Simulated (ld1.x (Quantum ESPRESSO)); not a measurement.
# A TM potential for Br, from input to tests

Task: generate the file, and judge it by its errors in other configurations, its logarithmic derivatives, its ghosts and its cutoff.

Program: ld1.x (Quantum ESPRESSO) 7.5. Reference atom: PBE, scalar-relativistic, spherical and spin-unpolarised. All values are calculated.

## Step 1: Settings

Typed settings, in words:

```
element                 : bromine (Br, Z = 35)
type                    : norm-conserving Troullier–Martins (Kleinman–Bylander form)
frozen core             : [Ar]
valence charge          : 17
reference configuration : 3d10 4s2 4p5
partial waves           : 4s (bound): rc 1.45 bohr; 4p (bound): rc 1.55 bohr; 3d (bound): rc 0.90 bohr
local potential         : the d channel
core correction         : Bessel-smoothed model core inside 0.65 bohr
```

The outer shells as boxes (Hund's rule for the drawing; the calculation is spin-unpolarised):

```
[Ar] core
3d [↑↓][↑↓][↑↓][↑↓][↑↓]
4s [↑↓]
4p [↑↓][↑↓][↑ ]
```

An earlier all-electron run gives the scale for the radii.

All-electron outer shells of the reference configuration (PBE, scalar-relativistic, ld1.x):

```tsv
shell	level (eV)	outermost node (bohr)	outermost maximum (bohr)
3s	-238.08	0.23	0.48
3p	-173.49	0.21	0.48
3d	-66.72	–	0.43
4s	-20.13	0.67	1.41
4p	-7.86	0.70	1.66
```

## Step 2: Generating the potential

File Br.in:

```
 &input
   title='Br', zed=35., rel=1, dft='PBE', iswitch=3,
   config='[Ar] 3d10 4s2 4p5',
   nld=3, rlderiv=1.70, eminld=-7.0, emaxld=5.0, deld=0.02
 /
 &inputp
   pseudotype=2, tm=.true., lloc=2,
   nlcc=.true., new_core_ps=.true., rcore=0.65,
   file_pseudopw='Br.UPF', file_wfcaegen='ae.wfc', file_wfcncgen='nc.wfc', file_beta='beta', file_chi='chi'
 /
3
4S  1  0   2.00   0.00  1.45  1.45  0.0
4P  2  1   5.00   0.00  1.55  1.55  0.0
3D  3  2  10.00   0.00  0.90  0.90  0.0
 &test
   configts(1)='3d10 4s2 4p5'
 /
```

The run is started by

```bash
ld1.x < Br.in > Br.out
```

Output in Br.out (without the banner and most projector matrices):

```text
     Program LD1 v.7.5
     --------------------------- All-electron run ----------------------------

     Br
     scalar relativistic calculation

     atomic number is 35.00
     dft =PBE   lsd =0 sic =0 latt =0  beta=0.20 tr2=1.0E-14
     Exchange-correlation= PBE
                           (   1   4   3   4   0   0   0)
     mesh =1213 r(mesh) =  98.95369 a.u. xmin = -7.00 dx = 0.01250
     1 Ry =  13.60569312 eV, c = 137.03599908

     n l     nl                  e(Ry)          e(Ha)          e(eV)
     1 0     1S 1( 2.00)      -978.8645      -489.4322    -13318.1300
     2 0     2S 1( 2.00)      -127.3806       -63.6903     -1733.1013
     2 1     2P 1( 6.00)      -112.3470       -56.1735     -1528.5587
     3 0     3S 1( 2.00)       -17.4982        -8.7491      -238.0753
     3 1     3P 1( 6.00)       -12.7514        -6.3757      -173.4923
     3 2     3D 1(10.00)        -4.9037        -2.4519       -66.7184
     4 0     4S 1( 2.00)        -1.4798        -0.7399       -20.1342
     4 1     4P 1( 5.00)        -0.5777        -0.2888        -7.8596

     final scf error:  9.2E-15 reached in  38 iterations

     Etot =   -5212.829535 Ry,   -2606.414768 Ha,  -70924.158959 eV

     Ekin =    5325.613312 Ry,    2662.806656 Ha,   72458.660419 eV
     Encl =  -12569.667307 Ry,   -6284.833654 Ha, -171019.036043 eV
     Eh   =    2215.406330 Ry,    1107.703165 Ha,   30142.138670 eV
     Exc  =    -184.181870 Ry,     -92.090935 Ha,   -2505.922004 eV

     normalization and overlap integrals

     s(1S/1S) =  1.000000  <r> =   0.0427  <r2> =    0.0025  r(max) =   0.0279
     s(2S/2S) =  1.000000  <r> =   0.1895  <r2> =    0.0424  r(max) =   0.1584
     s(2P/2P) =  1.000000  <r> =   0.1654  <r2> =    0.0335  r(max) =   0.1280
     s(3S/3S) =  1.000000  <r> =   0.5514  <r2> =    0.3498  r(max) =   0.4817
     s(3P/3P) =  1.000000  <r> =   0.5641  <r2> =    0.3728  r(max) =   0.4817
     s(3D/3D) =  1.000000  <r> =   0.5904  <r2> =    0.4326  r(max) =   0.4305
     s(4S/4S) =  1.000000  <r> =   1.6749  <r2> =    3.2214  r(max) =   1.4115
     s(4P/4P) =  1.000000  <r> =   2.1055  <r2> =    5.2358  r(max) =   1.6606

     ------------------------ End of All-electron run ------------------------

     --------------------- Generating NC pseudopotential ---------------------

      Generating local pot.: lloc=2, matching radius rcloc =   0.9000

      Computing core charge for nlcc:

       r > 0.65 : true rho core
      Core charge pseudized with two Bessel functions
      Integrated core pseudo-charge :  10.71

      Wfc   4S  rcut= 1.447  Using Troullier-Martins method

      Wfc   4P  rcut= 1.560  Using Troullier-Martins method

     ------------------- End of pseudopotential generation -------------------

     [... the all-electron block is printed once more ...]


     Computing logarithmic derivative in   1.69202
     Computing logarithmic derivative in   1.69202
     Computing the partial wave expansion
     R is outside the sphere for l=    0 j= 0.00
     R is outside the sphere for l=    1 j= 0.00
       no projector for channel:   2

     ---------------------- Testing the pseudopotential ----------------------

     Br
     scalar relativistic calculation

     atomic number is 35.00   valence charge is 17.00
     dft =PBE   lsd =0 sic =0 latt =0  beta=0.20 tr2=1.0E-14
     mesh =1213 r(mesh) =  98.95369 xmin = -7.00 dx = 0.01250

     n l     nl             e AE (Ry)        e PS (Ry)    De AE-PS (Ry)
     3 2     3D   1(10.00)       -4.90371       -4.90377        0.00006
     1 0     4S   1( 2.00)       -1.47984       -1.47985        0.00001
     2 1     4P   1( 5.00)       -0.57767       -0.57767        0.00000

     eps = 9.5E-15  iter = 31

     Etot =   -5212.829535 Ry,   -2606.414768 Ha,  -70924.158959 eV
     Etotps =  -336.220116 Ry,    -168.110058 Ha,   -4574.507725 eV

     Ekin =     359.766083 Ry,     179.883042 Ha,    4894.866926 eV
     Encl =    -882.313432 Ry,    -441.156716 Ha,  -12004.485800 eV
     Ehrt =     254.515036 Ry,     127.257518 Ha,    3462.853477 eV
     Ecxc =     -75.269247 Ry,     -37.634624 Ha,   -1024.090277 eV
     (Ecc =     -32.058417 Ry,     -16.029209 Ha,    -436.176985 eV)
     Epseu=       7.081444 Ry,       3.540722 Ha,      96.347949 eV

     ---------------------- End of pseudopotential test ----------------------
```

Wall time 2.4 s (1 thread of AMD EPYC 9R45, shared host). This counts the later configuration tests of the new file too.

Partial waves on a coarse radial grid (AE all-electron, PS pseudo):

| r (bohr) | 4p AE | 4p PS | 3d AE | 3d PS |
| --- | --- | --- | --- | --- |
| 0.078 | 0.1962 | 0.0030 | 0.1440 | 0.0345 |
| 0.155 | 0.1258 | 0.0119 | 0.5368 | 0.2355 |
| 0.232 | -0.0886 | 0.0266 | 0.9181 | 0.6231 |
| 0.310 | -0.2616 | 0.0476 | 1.1703 | 1.0578 |
| 0.388 | -0.3345 | 0.0748 | 1.2825 | 1.3480 |
| 0.465 | -0.3186 | 0.1076 | 1.2890 | 1.4208 |
| 0.542 | -0.2433 | 0.1463 | 1.2299 | 1.3361 |
| 0.620 | -0.1330 | 0.1915 | 1.1333 | 1.1861 |
| 0.698 | -0.0084 | 0.2422 | 1.0205 | 1.0361 |
| 0.775 | 0.1157 | 0.2969 | 0.9055 | 0.9075 |
| 0.852 | 0.2331 | 0.3552 | 0.7944 | 0.7945 |
| 0.930 | 0.3407 | 0.4163 | 0.6897 | 0.6897 |
| 1.008 | 0.4348 | 0.4774 | 0.5949 | 0.5949 |
| 1.085 | 0.5139 | 0.5355 | 0.5117 | 0.5117 |
| 1.162 | 0.5796 | 0.5891 | 0.4385 | 0.4385 |
| 1.240 | 0.6335 | 0.6368 | 0.3740 | 0.3740 |
| 1.318 | 0.6755 | 0.6763 | 0.3182 | 0.3182 |
| 1.395 | 0.7064 | 0.7066 | 0.2708 | 0.2708 |
| 1.472 | 0.7280 | 0.7280 | 0.2301 | 0.2301 |
| 1.550 | 0.7416 | 0.7416 | 0.1948 | 0.1948 |
| 1.628 | 0.7480 | 0.7480 | 0.1647 | 0.1647 |
| 1.705 | 0.7482 | 0.7482 | 0.1394 | 0.1394 |
| 1.782 | 0.7433 | 0.7433 | 0.1179 | 0.1179 |
| 1.860 | 0.7342 | 0.7342 | 0.0994 | 0.0994 |
| 1.938 | 0.7214 | 0.7214 | 0.0838 | 0.0838 |
| 2.015 | 0.7060 | 0.7060 | 0.0707 | 0.0707 |

## Step 3: Transferability test

File Br.test.in:

```
 &input
   title='Br', zed=35., rel=1, dft='PBE', iswitch=2,
   config='[Ar] 3d10 4s2 4p5'
 /
 &test
   file_pseudo='Br.UPF', nconf=8,
   configts(1)='3d10 4s2 4p5',
   configts(2)='3d10 4s2 4p4',
   configts(3)='3d10 4s2 4p3',
   configts(4)='3d10 4s2 4p2',
   configts(5)='3d10 4s1 4p5',
   configts(6)='3d10 4s2 4p5.3',
   configts(7)='3d9 4s2 4p6',
   configts(8)='3d10 4s2 4p1'
 /
```

The run is started by

```bash
ld1.x < Br.test.in > Br.test.out
```

Br.test.out, the pseudopotential blocks:

```text
     ---------------------- Testing the pseudopotential ----------------------

     Br
     scalar relativistic calculation

     atomic number is 35.00   valence charge is 17.00
     dft =PBE   lsd =0 sic =0 latt =0  beta=0.20 tr2=1.0E-14
     mesh =1213 r(mesh) =  98.95369 xmin = -7.00 dx = 0.01250

     n l     nl             e AE (Ry)        e PS (Ry)    De AE-PS (Ry)
     3 2     3D   1(10.00)       -4.90371       -4.90377        0.00006
     1 0     4S   1( 2.00)       -1.47984       -1.47985        0.00001
     2 1     4P   1( 5.00)       -0.57767       -0.57767        0.00000

     eps = 9.6E-15  iter = 31

     Etot =   -5212.829535 Ry,   -2606.414768 Ha,  -70924.158959 eV
     Etotps =  -336.220116 Ry,    -168.110058 Ha,   -4574.507725 eV

     Ekin =     359.766083 Ry,     179.883042 Ha,    4894.866926 eV
     Encl =    -882.313432 Ry,    -441.156716 Ha,  -12004.485800 eV
     Ehrt =     254.515036 Ry,     127.257518 Ha,    3462.853477 eV
     Ecxc =     -75.269247 Ry,     -37.634624 Ha,   -1024.090277 eV
     (Ecc =     -32.058417 Ry,     -16.029209 Ha,    -436.176985 eV)
     Epseu=       7.081444 Ry,       3.540722 Ha,      96.347949 eV

     ---------------------- End of pseudopotential test ----------------------

     ---------------------- Testing the pseudopotential ----------------------

     Br
     [...]
     n l     nl             e AE (Ry)        e PS (Ry)    De AE-PS (Ry)
     3 2     3D   1(10.00)       -5.72681       -5.71920       -0.00761  !
     1 0     4S   1( 2.00)       -2.23398       -2.23323       -0.00076
     2 1     4P   1( 4.00)       -1.28406       -1.28360       -0.00046

     eps = 3.3E-15  iter = 26

     Etot =   -5211.906836 Ry,   -2605.953418 Ha,  -70911.604995 eV
     Etotps =  -335.297449 Ry,    -167.648725 Ha,   -4561.954196 eV
     dEtot_ae =       0.922699 Ry
     dEtot_ps =       0.922667 Ry,   Delta E=       0.000032 Ry

     [...]
     ---------------------- End of pseudopotential test ----------------------

     ---------------------- Testing the pseudopotential ----------------------

     Br
     [...]
     n l     nl             e AE (Ry)        e PS (Ry)    De AE-PS (Ry)
     3 2     3D   1(10.00)       -6.67274       -6.65234       -0.02040  !
     1 0     4S   1( 2.00)       -3.07502       -3.07300       -0.00202
     2 1     4P   1( 3.00)       -2.07453       -2.07314       -0.00138

     eps = 7.2E-15  iter = 23

     Etot =   -5210.233974 Ry,   -2605.116987 Ha,  -70888.844544 eV
     Etotps =  -333.625194 Ry,    -166.812597 Ha,   -4539.202011 eV
     dEtot_ae =       2.595562 Ry
     dEtot_ps =       2.594922 Ry,   Delta E=       0.000639 Ry

     [...]
     ---------------------- End of pseudopotential test ----------------------

     ---------------------- Testing the pseudopotential ----------------------

     Br
     [...]
     n l     nl             e AE (Ry)        e PS (Ry)    De AE-PS (Ry)
     3 2     3D   1(10.00)       -7.72172       -7.68321       -0.03851  !
     1 0     4S   1( 2.00)       -3.98388       -3.98025       -0.00363
     2 1     4P   1( 2.00)       -2.93163       -2.92893       -0.00270

     eps = 8.7E-15  iter = 20

     Etot =   -5207.736308 Ry,   -2603.868154 Ha,  -70854.862071 eV
     Etotps =  -331.129122 Ry,    -165.564561 Ha,   -4505.241223 eV
     dEtot_ae =       5.093227 Ry
     dEtot_ps =       5.090994 Ry,   Delta E=       0.002233 Ry

     [...]
     ---------------------- End of pseudopotential test ----------------------

     ---------------------- Testing the pseudopotential ----------------------

     Br
     [...]
     n l     nl             e AE (Ry)        e PS (Ry)    De AE-PS (Ry)
     3 2     3D   1(10.00)       -5.84170       -5.83589       -0.00580  !
     1 0     4S   1( 1.00)       -2.29409       -2.29328       -0.00080
     2 1     4P   1( 5.00)       -1.33246       -1.33169       -0.00077

     eps = 2.4E-15  iter = 26

     Etot =   -5210.951055 Ry,   -2605.475528 Ha,  -70898.600937 eV
     Etotps =  -334.341789 Ry,    -167.170894 Ha,   -4548.951775 eV
     dEtot_ae =       1.878480 Ry
     dEtot_ps =       1.878328 Ry,   Delta E=       0.000152 Ry

     [...]
     ---------------------- End of pseudopotential test ----------------------

     ---------------------- Testing the pseudopotential ----------------------

     Br
     [...]
     n l     nl             e AE (Ry)        e PS (Ry)    De AE-PS (Ry)
     3 2     3D   1(10.00)       -4.68571       -4.68713        0.00142
     1 0     4S   1( 2.00)       -1.27532       -1.27546        0.00014
     2 1     4P   1( 5.30)       -0.38640       -0.38646        0.00006

     eps = 7.1E-15  iter = 33

     Etot =   -5212.973845 Ry,   -2606.486922 Ha,  -70926.122387 eV
     Etotps =  -336.364461 Ry,    -168.182230 Ha,   -4576.471629 eV
     dEtot_ae =      -0.144309 Ry
     dEtot_ps =      -0.144344 Ry,   Delta E=       0.000035 Ry

     [...]
     ---------------------- End of pseudopotential test ----------------------

     ---------------------- Testing the pseudopotential ----------------------

     Br
     [...]
     n l     nl             e AE (Ry)        e PS (Ry)    De AE-PS (Ry)
     3 2     3D   1( 9.00)       -5.81012       -5.92955        0.11943  !
     1 0     4S   1( 2.00)       -1.64405       -1.64223       -0.00182
     2 1     4P   1( 6.00)       -0.67360       -0.66717       -0.00643  !

     eps = 8.2E-15  iter = 31

     Etot =   -5208.102769 Ry,   -2604.051384 Ha,  -70859.848024 eV
     Etotps =  -331.430087 Ry,    -165.715044 Ha,   -4509.336058 eV
     dEtot_ae =       4.726767 Ry
     dEtot_ps =       4.790029 Ry,   Delta E=      -0.063263 Ry

     [...]
     ---------------------- End of pseudopotential test ----------------------

     ---------------------- Testing the pseudopotential ----------------------

     Br
     [...]
     n l     nl             e AE (Ry)        e PS (Ry)    De AE-PS (Ry)
     3 2     3D   1(10.00)       -8.86124       -8.79929       -0.06195  !
     1 0     4S   1( 2.00)       -4.94764       -4.94246       -0.00518  !
     2 1     4P   1( 1.00)       -3.84312       -3.83894       -0.00418

     eps = 1.6E-15  iter = 17

     Etot =   -5204.353576 Ry,   -2602.176788 Ha,  -70808.837653 eV
     Etotps =  -327.749273 Ry,    -163.874636 Ha,   -4459.256029 eV
     dEtot_ae =       8.475960 Ry
     dEtot_ps =       8.470843 Ry,   Delta E=       0.005116 Ry

     [...]
     ---------------------- End of pseudopotential test ----------------------
```

The tests as a table, with energies relative to 3d10 4s2 4p5.

| valence configuration | charge | ΔE all-electron (eV) | error AE − PS (meV) |
| --- | --- | --- | --- |
| 3d10 4s2 4p4 | +1 | 12.554 | +0.4 |
| 3d10 4s2 4p3 | +2 | 35.314 | +8.7 |
| 3d10 4s2 4p2 | +3 | 69.297 | +30 |
| 3d10 4s1 4p5 | +1 | 25.558 | +2.1 |
| 3d10 4s2 4p5.3 | -0.3 | -1.963 | +0.5 |
| 3d9 4s2 4p6 | 0 | 64.311 | -861 |
| 3d10 4s2 4p1 | +4 | 115.321 | +70 |

## Step 4: Logarithmic derivatives

Taken from the files of the generation run. The phase is arctan(r·u′/u) with u = r·R, unwrapped, with energies in Ry. A pole is an energy at which the radial function vanishes at the test radius. The pseudo phase is shifted by a multiple of π to meet the all-electron one at the reference energy. Levels narrower than the energy grid can be missing from the poles. The last column is the largest difference on the grid between −1 and +1 Ry.

| channel | radius (bohr) | reference (Ry) | poles AE | poles PS | window around the reference with phases within 0.05 rad (Ry) | largest difference near zero (rad) |
| --- | --- | --- | --- | --- | --- | --- |
| s | 1.69 | -1.48 | 2.52 | 1.98 | below 2.5 | 0.015 |
| p | 1.69 | -0.58 | 4.50 | 4.15 | the whole range | 0.006 |
| d | 1.69 | -4.90 | -4.81 | -4.81 | below 1.1 | 0.035 |

Phases (rad) along the scan:

| E (Ry) | d AE | d PS | p AE | p PS |
| --- | --- | --- | --- | --- |
| -7.00 | 1.333 | 1.333 | 1.313 | 1.310 |
| -6.48 | 1.317 | 1.317 | 1.299 | 1.296 |
| -5.96 | 1.292 | 1.292 | 1.283 | 1.280 |
| -5.44 | 1.229 | 1.230 | 1.263 | 1.260 |
| -4.92 | -1.201 | -1.201 | 1.240 | 1.237 |
| -4.40 | -1.758 | -1.757 | 1.212 | 1.208 |
| -3.88 | -1.809 | -1.808 | 1.175 | 1.172 |
| -3.36 | -1.839 | -1.838 | 1.127 | 1.124 |
| -2.84 | -1.866 | -1.865 | 1.062 | 1.058 |
| -2.32 | -1.895 | -1.892 | 0.967 | 0.964 |
| -1.80 | -1.927 | -1.924 | 0.819 | 0.816 |
| -1.28 | -1.967 | -1.962 | 0.573 | 0.571 |
| -0.76 | -2.018 | -2.010 | 0.160 | 0.159 |
| -0.24 | -2.086 | -2.074 | -0.381 | -0.382 |
| 0.28 | -2.183 | -2.164 | -0.818 | -0.821 |
| 0.80 | -2.331 | -2.296 | -1.082 | -1.088 |
| 1.32 | -2.569 | -2.503 | -1.240 | -1.248 |
| 1.84 | -2.953 | -2.835 | -1.342 | -1.351 |
| 2.36 | -3.454 | -3.299 | -1.413 | -1.423 |
| 2.88 | -3.884 | -3.750 | -1.465 | -1.478 |
| 3.40 | -4.159 | -4.063 | -1.506 | -1.520 |
| 3.92 | -4.328 | -4.259 | -1.539 | -1.556 |
| 4.44 | -4.438 | -4.385 | -1.568 | -1.588 |
| 4.96 | -4.514 | -4.470 | -1.593 | -1.617 |

## Step 5: Plane-wave convergence, by spherical Bessel functions

This step uses the generator's waves and projectors in a separate script. Basis: spherical Bessel functions vanishing at 20 bohr, q² up to the cutoff; potential fixed at the reference.

All-electron valence levels (Ry): 4s -1.4798, 4p -0.5777, 3d -4.9037. The lowest levels of each channel (Ry) by cutoff; the last column sums, over occupied levels, occupation times the distance from the level at 400 Ry. A positive value at high cutoff is not a bound level.

```csv
cutoff (Ry),s #1,s #2,p #1,p #2,d #1,f #1,Σ f·Δε (mRy)
8,-1.6871,-0.1465,-0.5662,0.0313,0.0696,0.1178,50198.6
15,-3.9658,-1.4147,-0.5714,0.0311,0.0672,0.1178,49863.8
25,-15.0935,-1.4671,-0.5762,0.0310,0.0471,0.1178,49535.0
40,-30.7447,-1.4746,-0.5797,0.0308,-0.1317,0.1178,47734.6
55,-39.2428,-1.4791,-5.7686,-0.5775,-0.4294,0.1178,44738.3
90,-47.1857,-1.4797,-14.8194,-0.5777,-1.6893,0.1178,32137.8
120,-49.4741,-1.4798,-18.7561,-0.5777,-2.9930,0.1178,19100.3
180,-50.6845,-1.4798,-21.2102,-0.5777,-4.5489,0.1178,3541.1
260,-50.7469,-1.4798,-21.6490,-0.5777,-4.8889,0.1178,141.3
400,-50.7559,-1.4798,-21.6567,-0.5777,-4.9031,0.1178,0.0
```

The sum stays within 10 mRy only somewhere over 300 Ry and within 1 mRy only somewhere over 300 Ry. The sum leaves out empty levels, which can need more. Ghost test: ghost states, bound below the all-electron valence or empty levels of the same l: s at -690.6 eV, p at -294.7 eV.

## Step 6: Outcome

| quantity | value |
| --- | --- |
| cutoffs for 10 and 1 mRy, occupied levels | over 300 Ry and over 300 Ry |
| bound ghosts | s at -690.57 eV, p at -294.65 eV |
| largest test error (AE − PS) | -861 meV, for 3d9 4s2 4p6 |
| largest phase difference near zero energy, channels read | 0.035 rad |

A bound ghost (s, p) makes it unfit for use: electrons can fall into a state that the atom doesn't have. By total energies transferability is poor: the largest error is 861 meV on 64.3 eV, for 3d9 4s2 4p6. That test lies far up in energy; among those under 40 eV, nearer to bonding, the largest error is 8.7 meV. It counts as very hard, with over 300 Ry needed at the looser tolerance. The slowest occupied level is 3d: taken alone it needs over 300 Ry to come within 1 mRy, against 55 Ry for 4s. Of the channels read, d scatters worst near zero energy, by up to 0.04 rad. In the s channel the atom's pole at 2.52 Ry sits lower, at 1.98 Ry, in the pseudo curve. These are tests on the free atom; a crystal test is still owed.
